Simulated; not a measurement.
# MgCd5O6: properties of a relaxed candidate, part 2 of 3

This session takes a relaxed cell of MgCd5O6 and sets out to compute bands, density of states and charges, tighten the relaxation and compute its phonons.

DFT PBE, scalar-relativistic, plane waves, PAW.

## 4. Relaxing to 0.001 eV/Å, on the response runs' mesh and smearing

input.yaml

```yaml
crystal:
  lattice:
    - [3.3029700467, 0.0, 0.0]
    - [-1.6514850234, 2.8604559684, 0.0]
    - [0.0, 0.0, 16.3892464926]
  atoms:
    - { symbol: Mg, position: [0.0, 0.0, 0.5] }
    - { symbol: Cd, position: [0.6666666667, 0.3333333333, 0.6574448978] }
    - { symbol: Cd, position: [0.3333333333, 0.6666666667, 0.3425551022] }
    - { symbol: Cd, position: [0.6666666667, 0.3333333333, 0.1712634961] }
    - { symbol: Cd, position: [0.0, 0.0, 0.0] }
    - { symbol: Cd, position: [0.3333333333, 0.6666666667, 0.8287365039] }
    - { symbol: O, position: [0.3333333333, 0.6666666667, 0.5691901789] }
    - { symbol: O, position: [0.6666666667, 0.3333333333, 0.4308098211] }
    - { symbol: O, position: [0.0, 0.0, 0.2570789537] }
    - { symbol: O, position: [0.3333333333, 0.6666666667, 0.0856766103] }
    - { symbol: O, position: [0.6666666667, 0.3333333333, 0.9143233897] }
    - { symbol: O, position: [0.0, 0.0, 0.7429210463] }
basis:
  ecutwfc: 420
kpoints:
  mp_grid: { grid: [12, 12, 4] }
hamiltonian:
  xc: pbe
scf:
  occupations: { method: fermi_dirac, width: 0.15 }
output:
  forces: true
  stress: true
  eigenvalues: true
relax:
  adjacent_minimum: "off"
  f_tol: 0.001
  max_steps: 60
  cell: { stress_tol: 0.01 }
```

The run is started by

```bash
> dft run input.yaml --threads 1 --pin off --max-ram 2560MiB --backend cpu --events-out ev --progress --plain --runs-dir out
```

The program printed:

```text
Warning: RAYON_NUM_THREADS=1 ignored (pool sized by the plan → 1); use --threads N
band count auto-derived: 89 (N_el = 146.0; filled up to band 73; 88 by the electrons, moments and atoms)
Engine: dft, x86_64-unknown-linux-gnu
Pseudopotentials: kind: paw
Pseudopotential: Mg, paw, valence charge 10, recommended cutoff 420 eV (normal), Mg.paw
Pseudopotential: Cd, paw, valence charge 20, recommended cutoff 420 eV (normal), Cd.paw
Pseudopotential: O, paw, valence charge 6, recommended cutoff 420 eV (normal), O.paw
Functional definition: PBE
  parameter kappa = 0.804
  parameter beta = 0.06672455060314922
  exchange = pbe_x(kappa = kappa, mu = beta*pi^2/3)
  correlation = pbe_c(beta = beta)
Crystal: 12 atoms, lattice volume = 154.846 Å³
Basis set: ecut = 420 eV, 3043 PW (Γ), exchange–correlation on 48×48×240 points (8 copies of the dense FFT grid, shifted against one another)
Bands: 89, of which v1, the nominal top of the filled ones, is band 73 counted from 1 (72 counted from 0)
Symmetry: 12 space group operations
Space group: P-3m1 (ITA 164), of the structure as read, at distance tolerance 5.4e-5 Å
k-points: 69 of 576
Non-local potential: Mg, projectors of the file, l = 0: 3, l = 1: 2, l = 2: 1
Non-local potential: Cd, projectors of the file, l = 0: 3, l = 1: 2, l = 2: 2, l = 3: 1
Non-local potential: O, projectors of the file, l = 0: 2, l = 1: 2, l = 2: 1
PAW form: soft (Blöchl's): semilocal exchange-correlation on the pseudo side does not see the compensation charge
PAW one-centre angular grid: Mg, 110 points (default); XC on 64 Gauss nodes
PAW one-centre angular grid: Cd, 590 points (default); XC on 64 Gauss nodes
PAW one-centre angular grid: O, 110 points (default); XC on 64 Gauss nodes
Initial density: superposition of atomic densities (neutral atoms: chi_scale 0, normalization atom), corrected by the library's trained network
Initial wavefunctions: pseudopotential atomic-orbital guess
Functional: x = pbe(κ = 0.804, μ = 0.2195149727645171), c = pbe(β = 0.06672455060314922)
SCF iter   1: F=—  HF=-46600.993832 eV  |F-HF|=—  |Δ(HF+E_count)|=         —  Δρ=1.58e-3  dr2=1.86e-2  ethr=1.77e-3  ⟨swp⟩=5.3  Hψ=20353  notcnv=0  defer=59
preconditioner: auto → Kerker (q_TF=auto, 2.702 Å⁻¹)  [metal: Δε(μ)=0.107 eV  Ē_g=13.848 eV  σ=0.150 eV  W_gap=0.18  n_scr=68 (ndim 8)  ℏωp=29.5 eV  f_vac=0.000  D(μ)=0.29/eV (n_scr^D=2)]
SCF iter   2: F=—  HF=-46600.995916 eV  |F-HF|=—  |Δ(HF+E_count)|=   2.08e-3  Δρ=8.24e-4  dr2=1.42e-2  ethr=1.27e-5  ⟨swp⟩=2.1  Hψ=9717  notcnv=0  defer=62
SCF iter   3: F=—  HF=-46600.995299 eV  |F-HF|=—  |Δ(HF+E_count)|=   6.17e-4  Δρ=3.96e-4  dr2=8.63e-3  ethr=9.71e-6  ⟨swp⟩=1.0  Hψ=5614  notcnv=0  defer=62
SCF iter   4: F=—  HF=-46600.994349 eV  |F-HF|=—  |Δ(HF+E_count)|=   9.49e-4  Δρ=3.46e-4  dr2=3.50e-3  ethr=5.91e-6  ⟨swp⟩=1.1  Hψ=5628  notcnv=0  defer=62
SCF iter   5: F=—  HF=-46600.993933 eV  |F-HF|=—  |Δ(HF+E_count)|=   4.16e-4  Δρ=2.35e-4  dr2=7.66e-4  ethr=2.40e-6  ⟨swp⟩=1.7  Hψ=5811  notcnv=0  defer=62
SCF iter   6: F=—  HF=-46600.993863 eV  |F-HF|=—  |Δ(HF+E_count)|=   7.01e-5  Δρ=1.37e-4  dr2=2.70e-4  ethr=5.25e-7  ⟨swp⟩=1.1  Hψ=5633  notcnv=0  defer=62
SCF iter   7: F=—  HF=-46600.993830 eV  |F-HF|=—  |Δ(HF+E_count)|=   3.31e-5  Δρ=7.88e-5  dr2=1.06e-4  ethr=1.85e-7  ⟨swp⟩=1.1  Hψ=5725  notcnv=0  defer=62
SCF iter   8: F=—  HF=-46600.993798 eV  |F-HF|=—  |Δ(HF+E_count)|=   3.16e-5  Δρ=3.98e-5  dr2=1.42e-5  ethr=7.26e-8  ⟨swp⟩=2.1  Hψ=6972  notcnv=0  defer=62
SCF iter   9: F=—  HF=-46600.993709 eV  |F-HF|=—  |Δ(HF+E_count)|=   8.89e-5  Δρ=1.95e-5  dr2=1.50e-6  ethr=9.76e-9  ⟨swp⟩=2.1  Hψ=10428  notcnv=0  defer=72
SCF iter  10: F=—  HF=-46600.993709 eV  |F-HF|=—  |Δ(HF+E_count)|=   1.83e-7  Δρ=8.66e-6  dr2=3.06e-7  ethr=1.03e-9  ⟨swp⟩=2.2  Hψ=10004  notcnv=0  defer=73
SCF iter  11: F=-46600.993709 eV  HF=-46600.993709 eV  |F-HF|=4.15e-8  |Δ(HF+E_count)|=   5.76e-8  Δρ=3.41e-6  dr2=5.89e-8  ethr=6.85e-11  ⟨swp⟩=9.1  Hψ=25786  notcnv=0
SCF 1 converged in 11 iterations: F = -46600.993709 eV  dr2 = 5.89e-8
relax step   1: F+E_penalty+E_count = -46600.99370913 eV  Δ(F+E_penalty+E_count) = +0.000e0 eV  max|allowed force component| = 4.261e-3 eV/Å  Δτ_max = 0.0000 Å  P = +0.072 GPa  Ω = 154.846 Å³  (11 SCF iters, dr2 threshold 1.00e-7 eV, accepted)
[... 15 lines left out ...]
relax step   2: F+E_penalty+E_count = -46600.99338939 eV  Δ(F+E_penalty+E_count) = +3.197e-4 eV  max|allowed force component| = 4.010e-3 eV/Å  Δτ_max = 0.0020 Å  P = -0.029 GPa  Ω = 154.953 Å³  energy of the carried Pulay correction = -3.463e-4 eV  (8 SCF iters, dr2 threshold 1.88e-8 eV, accepted)
[... 12 lines left out ...]
relax step   3: F+E_penalty+E_count = -46600.99349148 eV  Δ(F+E_penalty+E_count) = -1.021e-4 eV  max|allowed force component| = 4.770e-4 eV/Å  Δτ_max = 0.0007 Å  P = -0.001 GPa  Ω = 154.924 Å³  energy of the carried Pulay correction = -2.507e-4 eV  (8 SCF iters, dr2 threshold 3.23e-9 eV, accepted)
[... 20 lines left out ...]
relax step   4: F+E_penalty+E_count = -46600.99373595 eV  Δ(F+E_penalty+E_count) = -2.445e-4 eV  max|allowed force component| = 4.660e-4 eV/Å  Δτ_max = 0.0000 Å  P = +0.002 GPa  Ω = 154.924 Å³  stress off target by 3.86e-3 GPa  SCF on the basis re-selected at this cell (its energy is not comparable with the rows above)  (12 SCF iters)
basis re-selected at this cell: Δ(F+E_penalty+E_count) = -2.445e-4 eV, ΔP = +0.002 GPa vs the last step (what re-selecting the basis moved, of the pressure what is left beyond the Pulay correction that the steps carried, after the strain that the cell walked since its last selection, with what the two solves' SCF thresholds leave and, on support functions, any second-order correction that the steps lacked; it is no measure of the basis error at this ecutwfc). This SCF's stress stands 3.86e-3 GPa from its target on what of the cell is left free (relax.cell.stress_tol is 1.00e-2 GPa) and its largest allowed force component is 4.66e-4 eV/Å (relax.f_tol is 1.00e-3 eV/Å): within both
SCF converged after 12 iterations
Free energy (F): -46600.993736 eV
Harris-Foulkes:  -46600.993736 eV  (|F-HF|=1.46e-11)
Internal energy: -46600.961183 eV  (E = F + TS)
E sigma→0 (E₀):  -46600.977459 eV
Entropy (-TS):   -0.032553 eV (-2.713 meV/atom)
Fermi energy:    11.927467 eV
--- Per-component energies (eV) ---
  E_band       = -2167.900191
  E_kinetic    = 3647.642151
  E_local      = -17872.060451  (includes V_loc(G=0)·N_el)
  E_nonlocal   = 561.387235
  E_hartree    = 8080.679530
  E_xc         = -1354.233300
  E_vxc        = -1709.170884  (∫ρ·V_xc dr)
  E_paw        = -21665.323934  (= ΣΔE_a)
  E_vpaw       = -2957.071645  (= ΣTr[D̂ρ^β])
  E_aug_tail   = 0.014343  (compensation charges beyond the density's cutoff)
  E_ewald      = -17999.066756
  E_smearing   = -0.032553  (= −TS)
  E_closure    = -0.000000  (closes the sum)
  Σ components = -46600.993736   (vs F -46600.993736, Δ=0.00e0)
--- Forces (eV/Å), atoms counted from 1 ---
  atom   1  Mg     0.00000000    -0.00000000     0.00000000
  atom   2  Cd     0.00000000    -0.00000000     0.00041677
  atom   3  Cd    -0.00000000     0.00000000    -0.00041677
  atom   4  Cd    -0.00000000     0.00000000    -0.00046179
  atom   5  Cd    -0.00000000    -0.00000000     0.00000000
  atom   6  Cd     0.00000000    -0.00000000     0.00046179
  atom   7  O     -0.00000000     0.00000000    -0.00022503
  atom   8  O      0.00000000    -0.00000000     0.00022503
  atom   9  O     -0.00000000     0.00000000     0.00046599
  atom  10  O      0.00000000    -0.00000000     0.00030363
  atom  11  O     -0.00000000     0.00000000    -0.00030363
  atom  12  O      0.00000000    -0.00000000    -0.00046599
  max |Σ_I F_I| component: 3.43e-18 eV/Å
--- Stress (GPa, compression-positive) ---
        0.003863      -0.000000      -0.000000
       -0.000000       0.003863      -0.000000
       -0.000000      -0.000000      -0.002344
  P = ⅓ Tr σ = 0.0018 GPa (0.018 kbar)
--- Band table (eV; the first three rows and the last of 69) ---
  k-point 0: bands = ["-88.9896", "-88.9896", "-88.9642", "-88.9642", "-88.9609", "-62.0460", "-50.0863", "-50.0863", "-50.0863", "-50.0863", "-50.0715", "-50.0715", "-50.0624", "-50.0624", "-50.0623", "-50.0623", "-50.0589", "-50.0589", "-50.0467", "-50.0435", "-50.0374", "-28.8409", "-28.7748", "-28.7748", "-5.7173", "-5.5517", "-5.5135", "-5.2179", "-5.1455", "-4.7690", "3.9697", "4.2078", "4.3118", "4.3118", "4.3863", "4.4248", "4.4248", "4.5796", "4.5796", "4.6171", "4.6954", "4.7253", "4.7253", "4.7807", "4.7807", "5.0128", "5.0128", "5.0382", "5.0382", "5.0671", "5.0671", "5.1598", "5.1598", "5.2401", "5.2401", "7.4608", "7.6418", "7.7003", "8.6600", "8.8112", "10.2453", "10.2453", "10.2475", "10.3136", "10.3136", "10.7047", "10.7047", "10.8166", "10.8166", "11.2001", "11.2001", "11.3389", "11.3684", "11.3684", "13.0655", "13.4226", "15.2096", "15.4600", "16.3099", "18.7450", "19.9301", "21.0955", "23.4543", "23.5350", "23.7355", "23.7355", "24.3212", "24.3212", "24.6836"]
[... 3 lines left out ...]
--- Relaxed structure (3 steps of the walk, 3 accepted, 1 SCFs on fresh bases) ---
  F+E_penalty+E_count = -46600.99373595 eV   max|allowed force component| = 4.660e-4 eV/Å   (the final SCF, on the basis selected at the relaxed cell)
  cell:  # Å, volume = 154.9237 Å³
    - [3.303311075849925, 2.8870387905077006e-11, -2.2902640882413616e-33]
    - [-1.6516555379499651, 2.8607513082741045, 2.239436530649347e-33]
    - [-1.1364227390707812e-32, 6.269918560390517e-33, 16.39412269815635]
  atoms:
    - { symbol: Mg, position: [1.9559550786571707e-35, 1.2039819053187615e-35, 0.5] }
    - { symbol: Cd, position: [0.6666666666666665, 0.33333333333333326, 0.6573702312911088] }
    - { symbol: Cd, position: [0.3333333333333333, 0.6666666666666665, 0.34262976870889134] }
    - { symbol: Cd, position: [0.6666666666666665, 0.33333333333333326, 0.17131419013377117] }
    - { symbol: Cd, position: [1.0745198342029021e-36, -5.493898014662231e-36, -3.3076632686409303e-21] }
    - { symbol: Cd, position: [0.3333333333333333, 0.6666666666666665, 0.8286858098662289] }
    - { symbol: O, position: [0.3333333333333333, 0.6666666666666665, 0.569137725073251] }
    - { symbol: O, position: [0.6666666666666665, 0.33333333333333326, 0.43086227492674906] }
    - { symbol: O, position: [1.3171880787062376e-35, -1.5312779572884653e-35, 0.2571613829546432] }
    - { symbol: O, position: [0.3333333333333333, 0.6666666666666665, 0.08571459162694584] }
    - { symbol: O, position: [0.6666666666666665, 0.33333333333333326, 0.9142854083730543] }
    - { symbol: O, position: [-1.1999332287796737e-35, 1.6949259832556e-35, 0.7428386170453569] }
```

Run time: 3.9 min. Hardware: 1 thread of Intel Xeon Platinum 8488C (Sapphire Rapids), shared host; peak memory 0.95 GiB.

Step by step:

```csv
step,E - E(step 1) (eV/cell),largest force component (eV/Å),pressure (GPa),volume (Å³)
1,0.0000,0.0043,0.07,154.85
2,0.0003,0.0040,-0.03,154.95
3,0.0002,0.0005,0.00,154.92
4,0.0000,0.0005,0.00,154.92
```

Step 1 is the start. Step 4 repeats the geometry before it on a plane-wave basis chosen anew for that cell, so its energy need not be comparable with the rows above.

|  | before | after | change |
| --- | --- | --- | --- |
| a (Å) | 3.303 | 3.303 | 0.0 % |
| b (Å) | 3.303 | 3.303 | 0.0 % |
| c (Å) | 16.389 | 16.394 | 0.0 % |
| volume (Å³/atom) | 12.90 | 12.91 | +0.1 % |
| shortest distance (Å) | 2.219 | 2.219 | 0.0 % |
| space group (0.01 Å) | P-3m1 | P-3m1 | same |

Forces and stress were held to the start's 12 operations: a distortion of lower symmetry was not tested.

(Part 2 of 3 ends here.)
